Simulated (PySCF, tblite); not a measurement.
**C5H11BBrN3: geometry, infrared bands and NMR shifts**

Wanted: the infrared bands and NMR shifts of C5H11BBrN3 (`C/N=C\[C@H](/C=C\Br)B(N)N`), by calculation.

The runs use tblite 0.8.0 and PySCF 2.14.0, with density-fitted response routines of our own; the level of theory stands in each step. All values are computed, except where a source is named. Atoms count from 0, in the outputs and in this text.

## 1. The starting structure

21 atoms, charge 0, multiplicity 1; geometry from: force field or distance geometry start.

Bonds of the start (Å): C0–N1 1.45, N1–C2 1.27, C2–C3 1.53, C3–C4 1.50, C4–C5 1.34, C5–Br6 1.93, C3–B7 1.60, B7–N8 1.53, B7–N9 1.53, C0–H10 1.11, C0–H11 1.10, C0–H12 1.11, C2–H13 1.09, C3–H14 1.10, C4–H15 1.09, C5–H16 1.08, N8–H17 1.04, N8–H18 1.04, N9–H19 1.04, N9–H20 1.04.

## 2. Optimising the geometry with GFN2-xTB

Job settings and geometry (Å):

```
{"job": {"kind": "relax", "xc": "GFN2-xTB", "basis": "xTB"}, "charge": 0, "multiplicity": 1}
C      2.379100    -0.895400     0.895900
N      1.434300    -0.176000     1.732300
C      0.369300     0.395600     1.332500
C     -0.114800     0.381700    -0.117200
C     -0.852500     1.651700    -0.423900
C     -0.231300     2.814000    -0.681600
Br     1.684300     3.012000    -0.687500
B     -1.067900    -0.884300    -0.329300
N     -0.842300    -1.828000    -1.512900
N     -2.275200    -1.108400     0.586100
H      2.826600    -0.200700     0.159200
H      3.174400    -1.320700     1.528900
H      1.852400    -1.725200     0.383600
H     -0.269300     0.878500     2.066800
H      0.730800     0.284000    -0.815500
H     -1.941900     1.660400    -0.416100
H     -0.818600     3.703000    -0.881800
H     -0.860000    -1.245400    -2.379500
H      0.114600    -2.215800    -1.413100
H     -2.173600    -2.065400     0.989600
H     -3.127100    -1.098600    -0.017100
```

Command:

```sh
$ OMP_NUM_THREADS=1 python probes_run.py task.json out
```

One launch serves the whole session: the jobs run in the order shown.

Standard output:

```text
step      E/eV     max force
  0    -825.15321    1.879
  1    -825.35336    1.370
  2    -825.47117    0.858
  3    -825.49324    0.538
  4    -825.50702    0.247
  5    -825.51154    0.153
  6    -825.51503    0.144
  7    -825.51945    0.156
  8    -825.52255    0.140
  9    -825.52527    0.101
 10    -825.52756    0.109
 11    -825.53064    0.133
 12    -825.53483    0.181
 13    -825.53982    0.192
 14    -825.54453    0.142
 15    -825.54903    0.160
 16    -825.55518    0.211
 17    -825.56659    0.405
 18    -825.58443    0.571
 19    -825.60685    0.529
 20    -825.64630    0.537
 21    -825.68088    0.902
 22    -825.68035    1.422
 23    -825.75685    0.721
 24    -825.82022    0.580
 25    -825.98068    1.288
 26    -826.06247    1.351
 27    -826.14902    1.011
 28    -826.21249    1.437
 29    -826.29453    0.713
 30    -826.38338    0.520
 31    -826.43262    0.500
 32    -826.48733    0.539
 33    -826.52452    0.522
 34    -826.56726    0.636
 35    -826.59427    0.561
 36    -826.60787    1.090
 37    -826.63827    0.466
 38    -826.66186    0.428
 39    -826.70787    0.694
 40    -826.75802    0.804
 41    -826.80275    0.704
 42    -826.85434    0.469
 43    -826.87187    0.998
 44    -826.91052    0.523
 45    -826.96184    0.384
 46    -826.98701    0.524
 47    -827.00325    0.521
 48    -827.02398    0.480
 49    -827.05433    0.427
 50    -827.07192    0.262
 51    -827.08251    0.268
 52    -827.09037    0.234
 53    -827.09604    0.395
 54    -827.10350    0.199
 55    -827.11115    0.200
 56    -827.11535    0.213
 57    -827.11874    0.193
 58    -827.12123    0.180
 59    -827.12290    0.140
 60    -827.12403    0.100
 61    -827.12498    0.072
 62    -827.12590    0.079
 63    -827.12687    0.097
 64    -827.12776    0.073
 65    -827.12840    0.071
 66    -827.12884    0.061
 67    -827.12922    0.063
 68    -827.12966    0.054
 69    -827.13014    0.051
 70    -827.13057    0.069
 71    -827.13100    0.071
 72    -827.13160    0.069
 73    -827.13252    0.072
 74    -827.13363    0.082
 75    -827.13463    0.081
 76    -827.13542    0.088
 77    -827.13612    0.098
 78    -827.13696    0.099
 79    -827.13788    0.079
 80    -827.13873    0.064
 81    -827.13956    0.061
 82    -827.14058    0.081
 83    -827.14180    0.084
 84    -827.14289    0.063
 85    -827.14360    0.056
 86    -827.14416    0.059
 87    -827.14479    0.069
 88    -827.14537    0.068
 89    -827.14590    0.059
 90    -827.14629    0.052
 91    -827.14676    0.049
 92    -827.14722    0.052
 93    -827.14807    0.060
 94    -827.14891    0.065
 95    -827.14980    0.068
 96    -827.15080    0.087
 97    -827.15219    0.097
 98    -827.15411    0.123
 99    -827.15560    0.166
100    -827.15741    0.103
101    -827.15850    0.092
102    -827.15984    0.087
103    -827.16075    0.073
104    -827.16287    0.093
105    -827.16491    0.093
106    -827.16680    0.088
107    -827.16852    0.094
108    -827.17016    0.155
109    -827.17152    0.234
110    -827.17450    0.156
111    -827.17706    0.160
112    -827.17879    0.154
113    -827.18010    0.083
114    -827.18100    0.071
115    -827.18170    0.099
116    -827.18251    0.087
117    -827.18341    0.060
118    -827.18405    0.058
119    -827.18465    0.067
120    -827.18536    0.087
121    -827.18617    0.072
122    -827.18662    0.043
123    -827.18688    0.041
124    -827.18709    0.040
125    -827.18733    0.040
126    -827.18767    0.039
127    -827.18795    0.038
128    -827.18818    0.039
129    -827.18842    0.036
130    -827.18872    0.039
131    -827.18912    0.039
132    -827.18955    0.045
133    -827.18991    0.050
134    -827.19018    0.034
135    -827.19040    0.031
136    -827.19063    0.030
137    -827.19082    0.029
138    -827.19098    0.025
139    -827.19110    0.026
140    -827.19121    0.028
141    -827.19129    0.024
142    -827.19136    0.020
143    -827.19144    0.025
144    -827.19157    0.028
145    -827.19172    0.027
146    -827.19188    0.029
147    -827.19204    0.027
148    -827.19223    0.031
149    -827.19245    0.034
150    -827.19268    0.040
151    -827.19288    0.032
152    -827.19302    0.026
153    -827.19316    0.028
154    -827.19334    0.031
155    -827.19360    0.047
156    -827.19396    0.047
157    -827.19440    0.046
158    -827.19486    0.053
159    -827.19535    0.053
160    -827.19593    0.051
161    -827.19659    0.052
162    -827.19730    0.063
163    -827.19800    0.067
164    -827.19869    0.066
165    -827.19910    0.074
166    -827.19978    0.058
167    -827.20028    0.057
168    -827.20123    0.076
169    -827.20183    0.072
170    -827.20288    0.055
171    -827.20357    0.082
172    -827.20375    0.099
173    -827.20423    0.060
174    -827.20457    0.035
175    -827.20498    0.051
176    -827.20540    0.042
177    -827.20567    0.042
178    -827.20590    0.029
179    -827.20612    0.031
180    -827.20638    0.034
181    -827.20666    0.040
182    -827.20701    0.041
183    -827.20737    0.046
184    -827.20769    0.040
185    -827.20797    0.038
186    -827.20823    0.037
187    -827.20846    0.039
188    -827.20865    0.028
189    -827.20883    0.027
190    -827.20899    0.030
191    -827.20914    0.031
192    -827.20929    0.031
193    -827.20945    0.025
194    -827.20956    0.022
195    -827.20962    0.015
196    -827.20965    0.014
197    -827.20967    0.012
198    -827.20970    0.011
199    -827.20973    0.014
200    -827.20978    0.020
201    -827.20984    0.020
202    -827.20991    0.015
203    -827.20997    0.014
204    -827.21004    0.019
205    -827.21010    0.022
206    -827.21020    0.022
207    -827.21033    0.029
208    -827.21050    0.027
209    -827.21068    0.032
210    -827.21085    0.028
211    -827.21100    0.030
212    -827.21116    0.027
213    -827.21132    0.028
214    -827.21144    0.023
215    -827.21152    0.022
216    -827.21156    0.017
217    -827.21160    0.016
218    -827.21166    0.019
219    -827.21173    0.020
220    -827.21178    0.018
221    -827.21185    0.016
222    -827.21196    0.018
223    -827.21213    0.029
224    -827.21231    0.028
225    -827.21247    0.040
226    -827.21259    0.036
227    -827.21270    0.037
228    -827.21279    0.025
229    -827.21285    0.016
230    -827.21287    0.015
231    -827.21289    0.019
232    -827.21290    0.008
```

Along the way: (not every step is listed)

| step | energy from step 0 (eV) | largest force (eV/Å) |
| --- | --- | --- |
| 0 | 0.0000 | 1.8788 |
| 1 | -0.2002 | 1.3696 |
| 2 | -0.3180 | 0.8584 |
| 3 | -0.3400 | 0.5382 |
| 4 | -0.3538 | 0.2474 |
| 5 | -0.3583 | 0.1532 |
| 6 | -0.3618 | 0.1442 |
| 7 | -0.3662 | 0.1557 |
| 8 | -0.3693 | 0.1399 |
| 29 | -1.1413 | 0.7135 |
| 50 | -1.9187 | 0.2618 |
| 71 | -1.9778 | 0.0706 |
| 92 | -1.9940 | 0.0522 |
| 113 | -2.0269 | 0.0826 |
| 134 | -2.0370 | 0.0343 |
| 155 | -2.0404 | 0.0466 |
| 176 | -2.0522 | 0.0424 |
| 197 | -2.0565 | 0.0117 |
| 218 | -2.0585 | 0.0191 |
| 227 | -2.0595 | 0.0372 |
| 228 | -2.0596 | 0.0250 |
| 229 | -2.0596 | 0.0161 |
| 230 | -2.0597 | 0.0149 |
| 231 | -2.0597 | 0.0190 |
| 232 | -2.0597 | 0.0075 |

Distances of close pairs at the start and the end, largest changes first:

| bond | before (Å) | after (Å) | change (Å) |
| --- | --- | --- | --- |
| B7–N8 | 1.530 | 1.397 | -0.133 |
| B7–N9 | 1.532 | 1.399 | -0.132 |
| N9–H19 | 1.044 | 1.004 | -0.040 |
| N8–H17 | 1.044 | 1.005 | -0.040 |
| N9–H20 | 1.044 | 1.005 | -0.039 |
| C3–B7 | 1.599 | 1.634 | +0.035 |
| C2–C3 | 1.528 | 1.495 | -0.033 |
| N8–H18 | 1.037 | 1.004 | -0.033 |

The next job starts from the end point, and lists it.

## 3. Infrared spectrum with GFN2-xTB

Job settings and geometry (Å):

```
{"job": {"kind": "ir", "xc": "GFN2-xTB", "basis": "xTB"}, "charge": 0, "multiplicity": 1}
C      2.017089    -1.313456     1.233937
N      1.182398    -0.501818     2.075940
C      0.359005     0.307616     1.575607
C      0.088918     0.565489     0.127841
C     -0.676229     1.817986    -0.084254
C     -0.533281     2.671361    -1.085756
Br     0.735845     2.434824    -2.479561
B     -0.770104    -0.665495    -0.518240
N     -0.598134    -0.961776    -1.872772
N     -1.680188    -1.369908     0.277524
H      2.797369    -0.705708     0.767292
H      2.492492    -2.064229     1.864321
H      1.449662    -1.806855     0.437943
H     -0.234999     0.868827     2.292471
H      1.041817     0.617115    -0.408592
H     -1.446181     2.040562     0.644830
H     -1.119262     3.565409    -1.215216
H     -1.117861    -1.675126    -2.352879
H      0.014042    -0.446737    -2.479550
H     -1.777824    -1.226972     1.266091
H     -2.233496    -2.134165    -0.067448
```

Standard output:

```text
mode    cm-1     km/mol
  1      25.7      0.54
  2      46.1      1.83
  3      57.8      2.21
  4      91.7      1.61
  5     108.6      0.36
  6     124.0      4.02
  7     159.5      0.47
  8     189.1      0.51
  9     271.1      0.29
 10     330.6      1.63
 11     366.2      0.71
 12     406.5      3.92
 13     419.7      7.66
 14     466.9      2.50
 15     488.6     15.90
 16     496.9     68.01
 17     516.9    296.79
 18     522.1     11.56
 19     527.8      3.29
 20     594.7      7.10
 21     676.6     22.49
 22     703.8     23.22
 23     771.0      5.28
 24     813.7      5.71
 25     862.7      1.14
 26     886.3      5.04
 27     894.3     43.39
 28    1015.5      2.66
 29    1065.2     34.11
 30    1084.3      5.27
 31    1090.4    105.71
 32    1113.4     20.94
 33    1137.1      4.08
 34    1197.9      7.96
 35    1228.6    221.31
 36    1243.9     34.76
 37    1304.2     42.80
 38    1344.4     29.49
 39    1387.2      7.80
 40    1408.4    211.70
 41    1471.1      4.26
 42    1483.6      4.96
 43    1535.5     55.11
 44    1538.6    252.68
 45    1661.1     58.11
 46    1730.1    212.26
 47    2928.3     33.07
 48    2936.5     29.08
 49    2949.9     23.82
 50    2989.4     60.68
 51    3010.4     38.63
 52    3037.5     21.22
 53    3096.7     16.62
 54    3508.1      5.61
 55    3513.1      2.13
 56    3549.3      1.27
 57    3556.8      2.80
```

Which atoms move in the most intense modes:

| cm⁻¹ | km/mol | atoms |
| --- | --- | --- |
| 497 | 68.0 | H20 29 %, H17 26 % |
| 517 | 296.8 | H18 41 %, H19 23 % |
| 1090 | 105.7 | C3 39 %, C2 18 %, H14 10 % |
| 1229 | 221.3 | B7 61 %, N8 11 %, N9 10 % |
| 1408 | 211.7 | B7 58 % |
| 1539 | 252.7 | H20 20 %, H19 18 %, H17 14 %, H18 13 % |
| 1730 | 212.3 | C2 52 %, N1 44 % |
| 2989 | 60.7 | H13 92 % |

## 4. NMR shieldings: PBE0/pcSseg-1

Same as in step 3 but for these lines:

```diff
@@ -1,2 +1,2 @@
-{"job": {"kind": "ir", "xc": "GFN2-xTB", "basis": "xTB"}, "charge": 0, "multiplicity": 1}
+{"job": {"kind": "nmr", "xc": "PBE0", "basis": "pcSseg-1"}, "charge": 0, "multiplicity": 1}
 C      2.017089    -1.313456     1.233937
```

Method: GIAO PBE0/pcSseg-1 NMR shielding, non-relativistic, gas phase.

Standard output:

```text
coarse grid: 80968 points
cycle   1  E = -2959.2928596674  dE =  1.450e-01  |g| = 9.040e-01  |ddm| = 4.248e+00
cycle   2  E = -2959.2543825468  dE =  3.848e-02  |g| = 8.314e-01  |ddm| = 1.234e+00
cycle   3  E = -2959.3738381506  dE = -1.195e-01  |g| = 2.446e-01  |ddm| = 8.390e-01
cycle   4  E = -2959.3851298799  dE = -1.129e-02  |g| = 9.140e-02  |ddm| = 2.256e-01
cycle   5  E = -2959.3868174242  dE = -1.688e-03  |g| = 1.875e-02  |ddm| = 9.185e-02
cycle   6  E = -2959.3868862789  dE = -6.885e-05  |g| = 7.621e-03  |ddm| = 2.365e-02
cycle   7  E = -2959.3868996247  dE = -1.335e-05  |g| = 1.827e-03  |ddm| = 7.227e-03
cycle   8  E = -2959.3869003600  dE = -7.353e-07  |g| = 6.134e-04  |ddm| = 2.075e-03
final grid: 172392 points
cycle   9  E = -2959.3868067588  dE = -8.361e-08  |g| = 8.792e-04  |ddm| = 3.533e-03
cycle  10  E = -2959.3868064376  dE =  3.212e-07  |g| = 1.449e-03  |ddm| = 2.180e-03
cycle  11  E = -2959.3868069413  dE = -5.037e-07  |g| = 2.206e-04  |ddm| = 1.363e-03
cycle  12  E = -2959.3868069525  dE = -1.117e-08  |g| = 2.195e-05  |ddm| = 2.178e-04
cycle  13  E = -2959.3868069526  dE = -7.367e-11  |g| = 1.106e-05  |ddm| = 3.428e-05
converged SCF energy = -2959.3868069526

GIAO shielding tensors (ppm)
atom      isotropic    diamagn.    paramagn.     s11        s22        s33       span
  0 C      146.178     250.787    -104.609    130.251    133.583    174.701     44.451
  1 N     -106.965     327.077    -434.042   -466.027   -127.077    272.209    738.236
  2 C       12.812     252.466    -239.654    -98.344     31.466    105.313    203.658
  3 C      144.393     253.429    -109.036    122.812    148.047    162.321     39.510
  4 C       40.016     255.106    -215.090    -74.945     52.257    142.735    217.680
  5 C       62.827     249.746    -186.919    -26.034     94.884    119.631    145.665
  6 Br    2192.731    3125.247    -932.516   1639.807   2140.087   2798.299   1158.492
  7 B       74.748     194.665    -119.917     46.558     69.447    108.239     61.681
  8 N      199.050     316.972    -117.921    152.783    202.119    242.248     89.465
  9 N      203.210     317.836    -114.626    154.280    210.066    245.284     91.004
 10 H       28.604      30.954      -2.350     24.835     28.248     32.728      7.894
 11 H       27.577      28.851      -1.274     23.782     26.563     32.385      8.603
 12 H       28.558      32.553      -3.995     24.421     30.388     30.866      6.446
 13 H       23.710      31.747      -8.037     21.167     22.571     27.392      6.225
 14 H       28.141      34.554      -6.413     22.961     27.391     34.071     11.109
 15 H       24.963      31.444      -6.480     22.727     24.626     27.537      4.810
 16 H       25.585      28.618      -3.033     19.941     26.566     30.246     10.305
 17 H       29.572      30.678      -1.106     23.307     26.451     38.957     15.650
 18 H       28.496      32.398      -3.902     20.892     27.882     36.716     15.824
 19 H       29.420      32.833      -3.412     22.810     28.616     36.835     14.025
 20 H       29.739      30.771      -1.031     23.635     26.376     39.207     15.571
```

It took 74 s on 1 thread of Arm Neoverse V1, shared host; peak memory 1.1 GiB.

The references, computed at this level on geometries of the same kind, shield at (ppm): 1H TMS 31.72, 13C TMS 186.9, 15N NH3 267.7, 11B BF3·OEt2 100.1, 79Br HBr 2622. Their shielding less the atom's gives the shift. The references are single molecules in the gas phase, so shifts against H2O, NH3, PH3, H3PO4 or CFCl3 are not on the usual liquid scales and can be off by tens of ppm. Atoms listed in one row are averaged.

| atoms | environment | σ (ppm) | δ (ppm) | δ scaled to CDCl3 |
| --- | --- | --- | --- | --- |
| C2 | C=N carbon | 12.8 | 174.1 | 168.0 |
| C4 | alkene CH | 40.0 | 146.9 | 141.5 |
| C5 | alkene CH | 62.8 | 124.1 | 104.4 |
| C3 | allylic sp3 CH bonded to B | 144.4 | 42.5 | 39.6 |
| C0 | methyl carbon bonded to N | 146.2 | 40.7 | 37.9 |
| H13 | hydrogen on a C=N carbon | 23.71 | 8.01 | 7.65 |
| H15 | hydrogen on an alkene CH | 24.96 | 6.75 | 6.47 |
| H16 | hydrogen on an alkene CH | 25.58 | 6.13 | 5.89 |
| H14 | hydrogen on an allylic sp3 CH bonded to B | 28.14 | 3.58 | 3.48 |
| H10, H11, H12 | hydrogen on a methyl carbon bonded to N | 28.25 | 3.47 | 3.38 |
| H17, H18, H19, H20 | hydrogen on a nitrogen bonded to B | 29.31 | 2.41 | – |
| N1 | imine nitrogen | -107.0 | 374.7 | – |
| N8, N9 | nitrogen bonded to B, 2 H | 201.1 | 66.6 | – |
| Br6 | bromine bonded to C | 2193 | 429 | – |
| B7 | boron bonded to C, 2 N | 74.7 | 25.3 | – |

The scaled column applies a straight-line fit of computed shieldings to shifts measured in CDCl3, with any fitted terms for Cl, Br or S neighbours (root-mean-square error 0.16 ppm for H, 1.9 ppm for C).

The run also stored atomic charges by several schemes (e):

| atoms | Mulliken | IAO | Hirshfeld | ESP fit |
| --- | --- | --- | --- | --- |
| C0 | -0.14 | -0.31 | -0.08 | 0.27 |
| N1 | -0.42 | -0.28 | -0.17 | -0.66 |
| C2 | 0.11 | 0.03 | 0.04 | 0.41 |
| C3 | -0.45 | -0.30 | -0.10 | -0.04 |
| C4 | -0.11 | -0.12 | -0.04 | -0.21 |
| C5 | -0.09 | -0.24 | -0.06 | -0.32 |
| Br6 | -0.15 | -0.01 | 0.00 | -0.05 |
| B7 | 0.57 | 0.30 | 0.17 | 0.66 |
| N8, N9 | -0.47 | -0.59 | -0.26 | -1.01 |

Mayer bond orders: C0–N1 0.98, N1–C2 1.99, C2–C3 0.99, C3–C4 1.02, C4–C5 1.88, C5–Br6 1.02, C3–B7 0.80, B7–N8 1.25, B7–N9 1.25.

## 5. Summary of results

| quantity | value |
| --- | --- |
| strongest single infrared mode (GFN2-xTB) | 517 cm⁻¹, 297 km/mol |
| zero-point energy (GFN2-xTB) | 102.8 kcal/mol |
| 13C shifts against TMS (PBE0/pcSseg-1) | 174.1, 146.9, 124.1, 42.5, 40.7 ppm |
| 1H shifts against TMS (PBE0/pcSseg-1, means over atoms taken as alike) | 8.01, 6.75, 6.13, 3.58, 3.47, 2.41 ppm |
| 15N shifts against NH3 (PBE0/pcSseg-1, means over atoms taken as alike) | 374.7, 66.6 ppm |
| 79Br shifts against HBr (PBE0/pcSseg-1) | 429 ppm |
| 11B shifts against BF3·OEt2 (PBE0/pcSseg-1) | 25.3 ppm |

The optimisation took 232 steps and gained 2.060 eV; among the close pairs (by a distance rule), B7–N8 changed most, from 1.530 to 1.397 Å. All 57 modes are real, so the xTB geometry is a minimum. GFN2-xTB is a fitted tight-binding method: band positions and strengths are rough. Its intensities can rank the bands wrongly. C5 stands next to heavy halogen, whose spin-orbit shielding this run leaves out, so the computed shift lies too far downfield, most of all for carbon beside Br or I. At PBE0/pcSseg-1: The largest span, 1158 ppm, is at Br6, where the paramagnetic term is -933 ppm. Spin-orbit coupling is left out, which matters for shieldings and couplings at and beside the heavy atoms.
